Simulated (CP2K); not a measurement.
# PM6 run of GaBr (SMILES [Ga][Br])

What is the vertical singlet–triplet gap of GaBr at PM6? 

Program for the calculation: CP2K 2026.2.

6 further runs of the same task are left out: 3 that didn't finish, 3 set aside as unsound or not needed.

## (1) The molecule

The species is GaBr (2 atoms), meant as a singlet with charge 0. SMILES: `[Ga][Br]`. Geometry: relaxed at PBE0-D4/def2-TZVP.

Bond lengths: Ga1–Br2 2.374 Å.

## (2) The energy at PM6

qs.inp

```
&GLOBAL
  PROJECT_NAME qs
  RUN_TYPE ENERGY
  PRINT_LEVEL MEDIUM
&END GLOBAL

&FORCE_EVAL
  METHOD QS
  &DFT
    CHARGE 0
    MULTIPLICITY 1
    # Quickstep
    &QS
      METHOD PM6
      EPS_DEFAULT 1.0E-10
      &SE
        &COULOMB
          CUTOFF [angstrom] 50
          RC_RANGE [angstrom] 0
        &END COULOMB
        &EXCHANGE
          CUTOFF [angstrom] 50
          RC_RANGE [angstrom] 0
        &END EXCHANGE
      &END SE
    &END QS
    &POISSON
      PERIODIC NONE
      POISSON_SOLVER ANALYTIC
    &END POISSON
    &SCF
      SCF_GUESS ATOMIC
      EPS_SCF 1.0E-07
      MAX_SCF 100
      &DIAGONALIZATION
        ALGORITHM STANDARD
      &END DIAGONALIZATION
      &MIXING
        METHOD DIRECT_P_MIXING
        ALPHA 0.4
      &END MIXING
    &END SCF
    # extra output
    &PRINT
      &MOMENTS
        PERIODIC F
        REFERENCE COM
        MAX_MOMENT 1
      &END MOMENTS
      &MO ON
        ENERGIES T
        OCCUPATION_NUMBERS T
        NDIGITS 6
        &EACH
          QS_SCF 0
        &END EACH
        ADD_LAST NUMERIC
      &END MO
      &HIRSHFELD OFF
      &END HIRSHFELD
    &END PRINT
  &END DFT
  # atoms, cell and kinds
  &SUBSYS
    &CELL
      ABC [angstrom] 16 16 18.4
      PERIODIC NONE
    &END CELL
    &COORD
      SCALED T
      Ga   0.50000000   0.50000000   0.43548125
      Br   0.50000000   0.50000000   0.56451875
    &END COORD
  &END SUBSYS
&END FORCE_EVAL
```

The run is started by

```bash
OMP_NUM_THREADS=1 cp2k.psmp -i qs.inp > qs.out 2>&1
```

The program printed:

```text
CP2K| version string:                                       CP2K version 2026.2
 CP2K| Input file name                                                    qs.inp

 GLOBAL| Basis set file name                                           BASIS_SET
 GLOBAL| Potential file name                                           POTENTIAL
 GLOBAL| Coordinate file name                                      __STD_INPUT__
 GLOBAL| Method name                                                        CP2K
 GLOBAL| Project name                                                         qs
 GLOBAL| Run type                                                         ENERGY
 GLOBAL| FFT library                                                       FFTW3
 GLOBAL| Diagonalization library                                       ScaLAPACK
 GLOBAL| Global print level                                               MEDIUM
 GLOBAL| Total number of message passing processes                             1
 GLOBAL| Number of threads for this process                                    1
 GLOBAL| CPU model name                                                  UNKNOWN

 CELL| Volume [angstrom^3]:                                          4710.400000
 CELL| Vector a [angstrom]:      16.000     0.000     0.000   |a| =    16.000000
 CELL| Vector b [angstrom]:       0.000    16.000     0.000   |b| =    16.000000
 CELL| Vector c [angstrom]:       0.000     0.000    18.400   |c| =    18.400000
 CELL| Angle (b,c), alpha [degree]:                                    90.000000
 CELL| Angle (a,c), beta  [degree]:                                    90.000000
 CELL| Angle (a,b), gamma [degree]:                                    90.000000
 CELL| Numerically orthorhombic:                                             YES
 CELL| Periodicity                                                          NONE

 GENERATE|  Preliminary Number of Bonds generated:                             0
 GENERATE|  Achieved consistency in connectivity generation.

                                   2008 - 2015

 SEMIEMPIRICAL|                             Coulomb Integral cutoff/taper values
 SEMIEMPIRICAL| Cutoff [a.u.]                                             94.486
 SEMIEMPIRICAL| Taper  [a.u.]                                             94.486
 SEMIEMPIRICAL| Range  [a.u.]                                              0.000

 SEMIEMPIRICAL|                            Exchange Integral cutoff/taper values
 SEMIEMPIRICAL| Cutoff [a.u.]                                             94.486
 SEMIEMPIRICAL| Taper  [a.u.]                                             94.486
 SEMIEMPIRICAL| Range  [a.u.]                                              0.000

 ATOMIC KIND INFORMATION

  1. Atomic kind: Ga                                    Number of atoms:       1

     Orbital Basis Set                                            Gallium_STO-6G

       Number of orbital shell sets:                                           2
       Number of orbital shells:                                               2
       Number of primitive Cartesian functions:                               12
       Number of Cartesian basis functions:                                    4
       Number of spherical basis functions:                                    4
       Norm type:                                                              2

     AE Potential information for                                        Gallium
       Gaussian exponent of the core charge distribution:               1.259763
       Electronic configuration (s p d ...):                       2   1   0   0

  2. Atomic kind: Br                                    Number of atoms:       1

     Orbital Basis Set                                            Bromine_STO-6G

       Number of orbital shell sets:                                           3
       Number of orbital shells:                                               3
       Number of primitive Cartesian functions:                               18
       Number of Cartesian basis functions:                                   10
       Number of spherical basis functions:                                    9
       Norm type:                                                              2

     AE Potential information for                                        Bromine
       Gaussian exponent of the core charge distribution:               1.538935
       Electronic configuration (s p d ...):                       2   5   0   0

 MOLECULE KIND INFORMATION

 All atoms are their own molecule, skipping detailed information

 TOTAL NUMBERS AND MAXIMUM NUMBERS

  Total number of            - Atomic kinds:                                   2
                             - Atoms:                                          2
                             - Shell sets:                                     5
                             - Shells:                                         5
                             - Primitive Cartesian functions:                 30
                             - Cartesian basis functions:                     14
                             - Spherical basis functions:                     13

  Maximum angular momentum of the orbital basis functions:                     2

 MODULE QUICKSTEP: ATOMIC COORDINATES IN ANGSTROM

   Atom Kind Element         X             Y             Z       Z(eff)     Mass
      1    1 Ga   31      8.000000      8.000000      8.012855   3.0000  69.7230
      2    2 Br   35      8.000000      8.000000     10.387145   7.0000  79.9040

 SCF PARAMETERS         Density guess:                                    ATOMIC
                        --------------------------------------------------------
                        max_scf:                                             100
                        max_scf_history:                                       0
                        max_diis:                                              4
                        --------------------------------------------------------
                        eps_scf:                                        1.00E-07
                        eps_scf_history:                                0.00E+00
                        eps_diis:                                       1.00E-01
                        eps_eigval:                                     1.00E-05
                        --------------------------------------------------------
                        level_shift [a.u.]:                             0.000000
                        --------------------------------------------------------
                        Mixing method:                           DIRECT_P_MIXING
                        --------------------------------------------------------
                        No outer SCF

 PW_GRID| Information for grid number                                          1
 PW_GRID| Cutoff [a.u.]                                                      1.0
 PW_GRID| spherical cutoff:                                                   NO
 PW_GRID|   Bounds   1             -7       7                Points:          15
 PW_GRID|   Bounds   2             -7       7                Points:          15
 PW_GRID|   Bounds   3             -7       7                Points:          15
 PW_GRID| Volume element (a.u.^3)   9.418         Volume (a.u.^3)     31787.3552
 PW_GRID| Grid span                                                    FULLSPACE

 POISSON| Solver                                                        ANALYTIC
 POISSON| Periodicity                                                       NONE

 Extrapolation method: initial_guess

 Number of electrons:                                                         10
 Number of occupied orbitals:                                                  5
 Number of molecular orbitals:                                                 5

 Number of orbital functions:                                                 13
 Number of independent orbital functions:                                     13

 SCF WAVEFUNCTION OPTIMIZATION

  Step     Update method      Time    Convergence         Total energy    Change
  ------------------------------------------------------------------------------
     1 P_Mix/Diag. 0.40E+00    0.0     1.22905095        -9.5452198144 -9.55E+00
     2 P_Mix/Diag. 0.40E+00    0.0     0.72836663        -9.8999530474 -3.55E-01
     3 P_Mix/Diag. 0.40E+00    0.0     0.43225631       -10.1545003648 -2.55E-01
     4 P_Mix/Diag. 0.40E+00    0.0     0.25638470       -10.3229822185 -1.68E-01
     5 P_Mix/Diag. 0.40E+00    0.0     0.15180893       -10.4299881593 -1.07E-01
     6 P_Mix/Diag. 0.40E+00    0.0     0.08964201       -10.4964168972 -6.64E-02
     7 DIIS/Diag.  0.31E-02    0.0     0.06329095       -10.5371167291 -4.07E-02
     8 DIIS/Diag.  0.50E-03    0.0     0.00964762       -10.5995244132 -6.24E-02
     9 DIIS/Diag.  0.15E-02    0.0     0.00711015       -10.5995113417  1.31E-05
    10 DIIS/Diag.  0.62E-04    0.0     0.00048958       -10.5995256236 -1.43E-05
    11 DIIS/Diag.  0.59E-04    0.0     0.00022628       -10.5995256292 -5.62E-09
    12 DIIS/Diag.  0.28E-05    0.0     0.00001132       -10.5995256371 -7.93E-09
    13 DIIS/Diag.  0.54E-06    0.0     0.00000103       -10.5995256372 -4.04E-11
    14 DIIS/Diag.  0.21E-06    0.0     0.00000019       -10.5995256372 -9.98E-13
    15 DIIS/Diag.  0.15E-06    0.0     0.00000009       -10.5995256372 -1.01E-13

  *** SCF run converged in    15 steps ***

  Core-core repulsion energy [eV]:                            107.96407088345728
  Core Hamiltonian energy [eV]:                              -443.31591025640319
  Two-electron integral energy [eV]:                           93.84815712447948
  Electronic energy [eV]:                                    -396.39183169416344

  Total energy [eV]:                                         -288.42776081070622

  Atomic reference energy [eV]:                               288.14309324804964
  Heat of formation [kcal/mol]:                                -6.56459046494276

 MO| EIGENVALUES AND OCCUPATION NUMBERS
 MO|
 MO|  Index      Eigenvalue [a.u.]        Eigenvalue [eV]             Occupation
 MO|      1              -1.008511             -27.442986               2.000000
 MO|      2              -0.588954             -16.026248               2.000000
 MO|      3              -0.397388             -10.813471               2.000000
 MO|      4              -0.397388             -10.813471               2.000000
 MO|      5              -0.373920             -10.174883               2.000000
 MO| Sum:                                                              10.000000
 MO| E(Fermi):           -0.373920 a.u.        -10.174883 eV

 POPULATION ANALYSIS

  # Atom   Element   Kind        Atomic population                    Net charge
       1      Ga        1                 2.639552                      0.360448
       2      Br        2                 7.360448                     -0.360448
 # Total charge                          10.000000                      0.000000

 SE_DIPOLE| Dipole type                                             non-periodic
 SE_DIPOLE| Moment [a.u.]          -0.00000000       0.00000000       0.94593242
 SE_DIPOLE| Moment [Debye]         -0.00000000       0.00000000       2.40432017
 SE_DIPOLE| Derivative [a.u.]       0.00000000       0.00000000       0.00000000

 ENERGY| Total FORCE_EVAL ( QS ) energy [hartree]            -10.599525637179697

 MEMORY| Estimated peak process memory [MiB]                                 138

 -------------------------------------------------------------------------------
 ----                             MULTIGRID INFO                            ----
 -------------------------------------------------------------------------------
 total grid count     :           930              cutoff [a.u.]            1.00

 -------------------------------------------------------------------------------
 -                                                                             -
 -                                T I M I N G                                  -
 -                                                                             -
 -------------------------------------------------------------------------------
 SUBROUTINE                       CALLS  ASD         SELF TIME        TOTAL TIME
                                MAXIMUM       AVERAGE  MAXIMUM  AVERAGE  MAXIMUM
 CP2K                                 1  1.0    0.002    0.002    0.018    0.018
 qs_energies                          1  2.0    0.000    0.000    0.012    0.012
 scf_env_do_scf                       1  3.0    0.000    0.000    0.011    0.011
 scf_env_do_scf_inner_loop           15  4.0    0.000    0.000    0.011    0.011
 qs_scf_new_mos                      15  5.0    0.000    0.000    0.007    0.007
 calculate_dm_sparse                 15  6.0    0.000    0.000    0.004    0.004
 cp_dbcsr_plus_fm_fm_t               15  7.0    0.000    0.000    0.004    0.004
 dbcsr_multiply_generic              15  8.0    0.000    0.000    0.003    0.003
 qs_ks_update_qs_env                 15  5.0    0.000    0.000    0.003    0.003
 rebuild_ks_matrix                   15  6.0    0.000    0.000    0.003    0.003
 build_se_fock_matrix                15  7.0    0.000    0.000    0.003    0.003
 qs_init_subsys                       1  2.0    0.000    0.000    0.002    0.002
 build_fock_matrix_coulomb           15  8.0    0.000    0.000    0.002    0.002
 make_m2s                            30  9.0    0.000    0.000    0.001    0.001
 qs_diis_b_step                      14  6.0    0.000    0.000    0.001    0.001
 -------------------------------------------------------------------------------

 -------------------------------------------------------------------------------
```

Wall time 0.2 s (1 thread of Arm Neoverse V2, shared host).

(Continued in part 2 of 2.)
